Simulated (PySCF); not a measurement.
# C₃H₂BBrF₂: core binding energies at several levels of theory, part 2 of 4

PySCF 2.14.0. Atoms count from 0. The steps go on from the part before.

### Step 5. Core-electron binding energies: PBE0, X2C

The job: settings as JSON, then the geometry in Å.

```
{"job": {"kind": "xps", "xc": "PBE0"}, "charge": 0, "multiplicity": 1}
B      2.295637     0.627864    -0.267181
C      0.857405     0.183599    -0.367417
C     -0.308020    -0.172761    -0.443393
C     -1.701168    -0.586391    -0.531323
F     -2.119926    -0.666253    -1.793512
F     -1.909840    -1.771578     0.040914
Br    -2.779122     0.753420     0.400337
H      2.971402     0.254086     0.658351
H      2.755252     1.353897    -1.112200
```

Method: delta-SCF UKS PBE0, pcX-2 on the ionised atom, pcseg-1 elsewhere, spin-free X2C.

The program printed:

```text
ground state, core basis on atom 0 (B), 152 functions
  cycle   1  E = -2937.97560122  |g| = 8.02e-01
  cycle   2  E = -2937.67351949  |g| = 1.46e+00
  cycle   3  E = -2938.09806168  |g| = 2.33e-01
  cycle   4  E = -2938.11070672  |g| = 7.79e-02
  cycle   5  E = -2938.11224585  |g| = 1.24e-02
  cycle   6  E = -2938.11228864  |g| = 2.92e-03
  cycle   7  E = -2938.11229026  |g| = 5.22e-04
  cycle   8  E = -2938.11229050  |g| = 1.53e-04
  E(ground) = -2938.11472929 Eh
hole in B 1s of atom 0
  cycle   1  E = -2930.47029791  |g| = 1.15e+00
  cycle   2  E = -2928.51889806  |g| = 1.80e+00
  cycle   3  E = -2930.53781167  |g| = 6.89e-01
  cycle   4  E = -2930.82239260  |g| = 3.64e-01
  cycle   5  E = -2930.86078440  |g| = 2.18e-01
  cycle   6  E = -2930.89280585  |g| = 5.99e-02
  cycle   7  E = -2930.89533193  |g| = 2.34e-02
  cycle   8  E = -2930.89624564  |g| = 1.76e-02
  cycle   9  E = -2930.89678349  |g| = 1.25e-02
  cycle  10  E = -2930.89747676  |g| = 9.02e-03
  cycle  11  E = -2930.89763085  |g| = 4.42e-03
  cycle  12  E = -2930.89764717  |g| = 1.71e-03
  cycle  13  E = -2930.89764827  |g| = 1.02e-03
  cycle  14  E = -2930.89764935  |g| = 3.22e-04
  E(ion) = -2930.90009341 Eh   <S^2> = 1.0764   hole on atom = 1.000   binding energy = 196.320 eV
ground state, core basis on atom 1 (C), 152 functions
  cycle   1  E = -2938.12392058  |g| = 5.94e-02
  cycle   2  E = -2938.12384267  |g| = 2.41e-02
  cycle   3  E = -2938.12364395  |g| = 3.72e-02
  cycle   4  E = -2938.12397948  |g| = 6.36e-03
  cycle   5  E = -2938.12399207  |g| = 4.80e-04
  E(ground) = -2938.12645141 Eh
hole in C 1s of atom 1
  cycle   1  E = -2926.86497259  |g| = 1.51e+00
  cycle   2  E = -2923.89725445  |g| = 2.55e+00
  cycle   3  E = -2927.16387326  |g| = 6.39e-01
  cycle   4  E = -2927.45462142  |g| = 4.82e-01
  cycle   5  E = -2927.43187372  |g| = 2.51e-01
  cycle   6  E = -2927.43134364  |g| = 1.65e-01
  cycle   7  E = -2927.43354905  |g| = 1.03e-01
  cycle   8  E = -2927.43577473  |g| = 1.86e-02
  cycle   9  E = -2927.43588528  |g| = 1.08e-02
  cycle  10  E = -2927.43596822  |g| = 4.28e-03
  cycle  11  E = -2927.43600803  |g| = 3.09e-03
  cycle  12  E = -2927.43603357  |g| = 1.32e-03
  cycle  13  E = -2927.43603775  |g| = 1.50e-03
  cycle  14  E = -2927.43603820  |g| = 8.47e-05
  E(ion) = -2927.43849862 Eh   <S^2> = 0.8028   hole on atom = 1.000   binding energy = 290.834 eV
ground state, core basis on atom 2 (C), 152 functions
  cycle   1  E = -2938.12552844  |g| = 6.40e-02
  cycle   2  E = -2938.12467224  |g| = 6.44e-02
  cycle   3  E = -2938.12516728  |g| = 4.65e-02
  cycle   4  E = -2938.12571598  |g| = 1.50e-03
  cycle   5  E = -2938.12571770  |g| = 2.86e-04
  E(ground) = -2938.12820945 Eh
hole in C 1s of atom 2
  cycle   1  E = -2926.84832821  |g| = 1.52e+00
  cycle   2  E = -2925.80767116  |g| = 2.01e+00
  cycle   3  E = -2927.29691985  |g| = 5.12e-01
  cycle   4  E = -2927.37871716  |g| = 3.02e-01
  cycle   5  E = -2927.41831395  |g| = 6.72e-02
  cycle   6  E = -2927.42089919  |g| = 2.32e-02
  cycle   7  E = -2927.42125054  |g| = 8.67e-03
  cycle   8  E = -2927.42140346  |g| = 4.94e-03
  cycle   9  E = -2927.42152532  |g| = 2.90e-03
  cycle  10  E = -2927.42155230  |g| = 1.76e-03
  cycle  11  E = -2927.42155355  |g| = 3.79e-04
  E(ion) = -2927.42404020 Eh   <S^2> = 0.8093   hole on atom = 1.000   binding energy = 291.275 eV
ground state, core basis on atom 3 (C), 152 functions
  cycle   1  E = -2938.13340195  |g| = 6.79e-02
  cycle   2  E = -2938.13322062  |g| = 4.77e-02
  cycle   3  E = -2938.13356279  |g| = 2.43e-02
  cycle   4  E = -2938.13366501  |g| = 6.45e-03
  cycle   5  E = -2938.13367535  |g| = 1.54e-03
  cycle   6  E = -2938.13367637  |g| = 2.05e-04
  E(ground) = -2938.13628941 Eh
hole in C 1s of atom 3
  cycle   1  E = -2926.64790515  |g| = 1.52e+00
  cycle   2  E = -2922.97525196  |g| = 3.04e+00
  cycle   3  E = -2926.93335958  |g| = 6.79e-01
  cycle   4  E = -2927.02891738  |g| = 6.04e-01
  cycle   5  E = -2927.20214905  |g| = 1.23e-01
  cycle   6  E = -2927.20711865  |g| = 7.06e-02
  cycle   7  E = -2927.20919714  |g| = 9.67e-03
  cycle   8  E = -2927.20925224  |g| = 3.03e-03
  cycle   9  E = -2927.20926530  |g| = 1.63e-03
  cycle  10  E = -2927.20926835  |g| = 9.69e-04
  cycle  11  E = -2927.20926952  |g| = 3.61e-04
  E(ion) = -2927.21189481 Eh   <S^2> = 0.7728   hole on atom = 1.000   binding energy = 297.268 eV
ground state, core basis on atom 4 (F), 152 functions
  cycle   1  E = -2938.17051087  |g| = 1.12e-01
  cycle   2  E = -2938.17024540  |g| = 5.87e-02
  cycle   3  E = -2938.17032497  |g| = 5.25e-02
  cycle   4  E = -2938.17072008  |g| = 1.12e-02
  cycle   5  E = -2938.17075113  |g| = 9.26e-04
  cycle   6  E = -2938.17075223  |g| = 3.38e-04
  E(ground) = -2938.17313203 Eh
hole in F 1s of atom 4
  cycle   1  E = -2911.78623699  |g| = 2.60e+00
  cycle   2  E = -2911.45250145  |g| = 2.24e+00
  cycle   3  E = -2912.43528499  |g| = 7.27e-01
  cycle   4  E = -2912.52488410  |g| = 5.91e-01
  cycle   5  E = -2912.69068128  |g| = 1.25e-01
  cycle   6  E = -2912.69762738  |g| = 4.58e-02
  cycle   7  E = -2912.69862591  |g| = 7.81e-03
  cycle   8  E = -2912.69865590  |g| = 2.42e-03
  cycle   9  E = -2912.69865787  |g| = 7.46e-04
  cycle  10  E = -2912.69865889  |g| = 3.09e-04
  E(ion) = -2912.70117932 Eh   <S^2> = 0.7559   hole on atom = 1.000   binding energy = 693.127 eV
```

Wall time 39 s (1 thread of AMD EPYC 7R43, shared host); peak memory 0.68 GiB.

The holes in one table. −ε is the ground-state orbital energy:

| hole | stands for | environment | ΔSCF (eV) | −ε (eV) | ⟨S²⟩ |
| --- | --- | --- | --- | --- | --- |
| B1s on B0 | B0 | boron bonded to C, 2 H | 196.32 (doubtful) | 185.9 | 1.076 |
| C1s on C1 | C1 | alkyne carbon | 290.83 | 279.4 | 0.803 |
| C1s on C2 | C2 | alkyne carbon | 291.28 | 279.9 | 0.809 |
| C1s on C3 | C3 | propargylic fully substituted sp3 carbon bonded to Br and 2 F | 297.27 | 285.6 | 0.773 |
| F1s on F4 | F4, F5 | fluorine of a CF2 group | 693.13 | 676.2 | 0.756 |

Each hole run stands for the others of its class of like atoms.

Doubtful: the ion did not converge, its hole moved, or its ⟨S²⟩ is well above 0.75.

### Step 6. Core holes by ΔSCF: PBE, X2C

The job, as its differences from that of step 5:

```diff
@@ -1,2 +1,2 @@
-{"job": {"kind": "xps", "xc": "PBE0"}, "charge": 0, "multiplicity": 1}
+{"job": {"kind": "xps", "xc": "PBE"}, "charge": 0, "multiplicity": 1}
 B      2.295637     0.627864    -0.267181
```

Level: delta-SCF UKS PBE, pcX-2 on the ionised atom, pcseg-1 elsewhere, spin-free X2C.

The program printed:

```text
ground state, core basis on atom 0 (B), 152 functions
  cycle   1  E = -2937.90963359  |g| = 7.72e-01
  cycle   2  E = -2937.30682412  |g| = 1.84e+00
  cycle   3  E = -2937.98221835  |g| = 4.34e-01
  cycle   4  E = -2938.03190201  |g| = 1.09e-01
  cycle   5  E = -2938.03498126  |g| = 3.19e-02
  cycle   6  E = -2938.03525702  |g| = 1.13e-02
  cycle   7  E = -2938.03529410  |g| = 1.90e-03
  cycle   8  E = -2938.03529482  |g| = 8.37e-04
  cycle   9  E = -2938.03529457  |g| = 2.26e-04
  E(ground) = -2938.03873229 Eh
hole in B 1s of atom 0
  cycle   1  E = -2930.40907343  |g| = 1.16e+00
  cycle   2  E = -2927.77946210  |g| = 2.13e+00
  cycle   3  E = -2930.28979494  |g| = 8.59e-01
  cycle   4  E = -2930.65999114  |g| = 5.83e-01
  cycle   5  E = -2930.08035608  |g| = 8.20e-01
  cycle   6  E = -2930.82359737  |g| = 1.44e-01
  cycle   7  E = -2930.84090529  |g| = 9.55e-02
  cycle   8  E = -2930.84082085  |g| = 7.53e-02
  cycle   9  E = -2930.84415170  |g| = 4.71e-02
  cycle  10  E = -2930.84635710  |g| = 1.03e-02
  cycle  11  E = -2930.84640721  |g| = 8.65e-03
  cycle  12  E = -2930.84645214  |g| = 2.43e-03
  cycle  13  E = -2930.84645923  |g| = 6.08e-04
  cycle  14  E = -2930.84645900  |g| = 5.42e-04
  cycle  15  E = -2930.84645919  |g| = 2.45e-04
  E(ion) = -2930.84990878 Eh   <S^2> = 1.0174   hole on atom = 1.000   binding energy = 195.618 eV
ground state, core basis on atom 1 (C), 152 functions
  cycle   1  E = -2938.04612279  |g| = 7.45e-02
  cycle   2  E = -2938.04528465  |g| = 5.99e-02
  cycle   3  E = -2938.04369843  |g| = 9.79e-02
  cycle   4  E = -2938.04616961  |g| = 1.69e-02
  cycle   5  E = -2938.04625157  |g| = 1.65e-03
  cycle   6  E = -2938.04625123  |g| = 5.28e-04
  cycle   7  E = -2938.04624875  |g| = 1.18e-04
  E(ground) = -2938.04970541 Eh
hole in C 1s of atom 1
  cycle   1  E = -2926.80378064  |g| = 1.52e+00
  cycle   2  E = -2921.53360550  |g| = 2.86e+00
  cycle   3  E = -2926.70425029  |g| = 9.86e-01
  cycle   4  E = -2927.01505747  |g| = 8.49e-01
  cycle   5  E = -2927.28235263  |g| = 4.14e-01
  cycle   6  E = -2927.36779624  |g| = 1.52e-01
  cycle   7  E = -2927.37696114  |g| = 5.07e-02
  cycle   8  E = -2927.37806848  |g| = 1.14e-02
  cycle   9  E = -2927.37813231  |g| = 6.81e-03
  cycle  10  E = -2927.37815925  |g| = 1.94e-03
  cycle  11  E = -2927.37816353  |g| = 7.11e-04
  cycle  12  E = -2927.37816504  |g| = 2.73e-04
  E(ion) = -2927.38162951 Eh   <S^2> = 0.7795   hole on atom = 1.000   binding energy = 290.293 eV
ground state, core basis on atom 2 (C), 152 functions
  cycle   1  E = -2938.04739255  |g| = 7.98e-02
  cycle   2  E = -2938.04390595  |g| = 1.20e-01
  cycle   3  E = -2938.04577507  |g| = 8.41e-02
  cycle   4  E = -2938.04767298  |g| = 5.60e-03
  cycle   5  E = -2938.04768593  |g| = 1.09e-03
  cycle   6  E = -2938.04768279  |g| = 4.17e-04
  E(ground) = -2938.05118162 Eh
hole in C 1s of atom 2
  cycle   1  E = -2926.78695099  |g| = 1.54e+00
  cycle   2  E = -2923.17610476  |g| = 2.86e+00
  cycle   3  E = -2926.94630269  |g| = 7.63e-01
  cycle   4  E = -2926.23194755  |g| = 1.20e+00
  cycle   5  E = -2927.32026619  |g| = 2.42e-01
  cycle   6  E = -2927.35412074  |g| = 1.51e-01
  cycle   7  E = -2927.36045862  |g| = 6.78e-02
  cycle   8  E = -2927.36298671  |g| = 1.29e-02
  cycle   9  E = -2927.36308745  |g| = 2.57e-03
  cycle  10  E = -2927.36309601  |g| = 2.28e-03
  cycle  11  E = -2927.36310066  |g| = 9.33e-04
  cycle  12  E = -2927.36310081  |g| = 4.02e-04
  E(ion) = -2927.36659549 Eh   <S^2> = 0.7807   hole on atom = 1.000   binding energy = 290.742 eV
ground state, core basis on atom 3 (C), 152 functions
  cycle   1  E = -2938.05426225  |g| = 8.33e-02
  cycle   2  E = -2938.05337875  |g| = 7.85e-02
  cycle   3  E = -2938.05423867  |g| = 4.35e-02
  cycle   4  E = -2938.05457162  |g| = 1.45e-02
  cycle   5  E = -2938.05462523  |g| = 4.37e-03
  cycle   6  E = -2938.05463052  |g| = 6.63e-04
  cycle   7  E = -2938.05463179  |g| = 1.65e-04
  E(ground) = -2938.05827331 Eh
hole in C 1s of atom 3
  cycle   1  E = -2926.59558834  |g| = 1.53e+00
  cycle   2  E = -2916.32517384  |g| = 4.12e+00
  cycle   3  E = -2923.74072337  |g| = 2.08e+00
  cycle   4  E = -2926.92867361  |g| = 6.84e-01
  cycle   5  E = -2927.03306226  |g| = 4.51e-01
  cycle   6  E = -2927.14368929  |g| = 1.65e-01
  cycle   7  E = -2927.14586685  |g| = 1.52e-01
  cycle   8  E = -2927.15763718  |g| = 3.71e-02
  cycle   9  E = -2927.15845268  |g| = 9.17e-03
  cycle  10  E = -2927.15849336  |g| = 3.39e-03
  cycle  11  E = -2927.15850195  |g| = 8.56e-04
  cycle  12  E = -2927.15850100  |g| = 2.86e-04
  E(ion) = -2927.16215967 Eh   <S^2> = 0.7658   hole on atom = 1.000   binding energy = 296.498 eV
ground state, core basis on atom 4 (F), 152 functions
  cycle   1  E = -2938.09207549  |g| = 1.41e-01
  cycle   2  E = -2938.09091276  |g| = 1.02e-01
  cycle   3  E = -2938.09099912  |g| = 9.69e-02
  cycle   4  E = -2938.09222034  |g| = 2.88e-02
  cycle   5  E = -2938.09245117  |g| = 2.74e-03
  cycle   6  E = -2938.09244900  |g| = 1.39e-03
  cycle   7  E = -2938.09244987  |g| = 1.86e-04
  E(ground) = -2938.09576736 Eh
hole in F 1s of atom 4
  cycle   1  E = -2911.71625940  |g| = 2.62e+00
  cycle   2  E = -2909.61740794  |g| = 2.92e+00
  cycle   3  E = -2910.04030202  |g| = 1.80e+00
  cycle   4  E = -2912.14489644  |g| = 8.67e-01
  cycle   5  E = -2912.44121422  |g| = 6.15e-01
  cycle   6  E = -2912.62446530  |g| = 1.31e-01
  cycle   7  E = -2912.63158859  |g| = 7.28e-02
  cycle   8  E = -2912.63376223  |g| = 2.65e-02
  cycle   9  E = -2912.63412105  |g| = 5.90e-03
  cycle  10  E = -2912.63412632  |g| = 3.07e-03
  cycle  11  E = -2912.63413451  |g| = 4.24e-04
  E(ion) = -2912.63766038 Eh   <S^2> = 0.7548   hole on atom = 1.000   binding energy = 692.750 eV
```

Run time: 16 s. Hardware: 1 thread of AMD EPYC 7R43, shared host; peak memory 0.51 GiB.

Binding energies by hole, beside the orbital energy of the ground state; the difference holds orbital relaxation and, for a density functional, its self-interaction error:

| hole | stands for | environment | ΔSCF (eV) | −ε (eV) | ⟨S²⟩ |
| --- | --- | --- | --- | --- | --- |
| B1s on B0 | B0 | boron bonded to C, 2 H | 195.62 (doubtful) | 178.2 | 1.017 |
| C1s on C1 | C1 | alkyne carbon | 290.29 | 270.0 | 0.779 |
| C1s on C2 | C2 | alkyne carbon | 290.74 | 270.5 | 0.781 |
| C1s on C3 | C3 | propargylic fully substituted sp3 carbon bonded to Br and 2 F | 296.50 | 276.0 | 0.766 |
| F1s on F4 | F4, F5 | fluorine of a CF2 group | 692.75 | 662.1 | 0.755 |

Each hole run stands for the others of its class of like atoms.

Doubtful: the ion did not converge, its hole moved, or its ⟨S²⟩ is well above 0.75.

(Continued in part 3 of 4.)
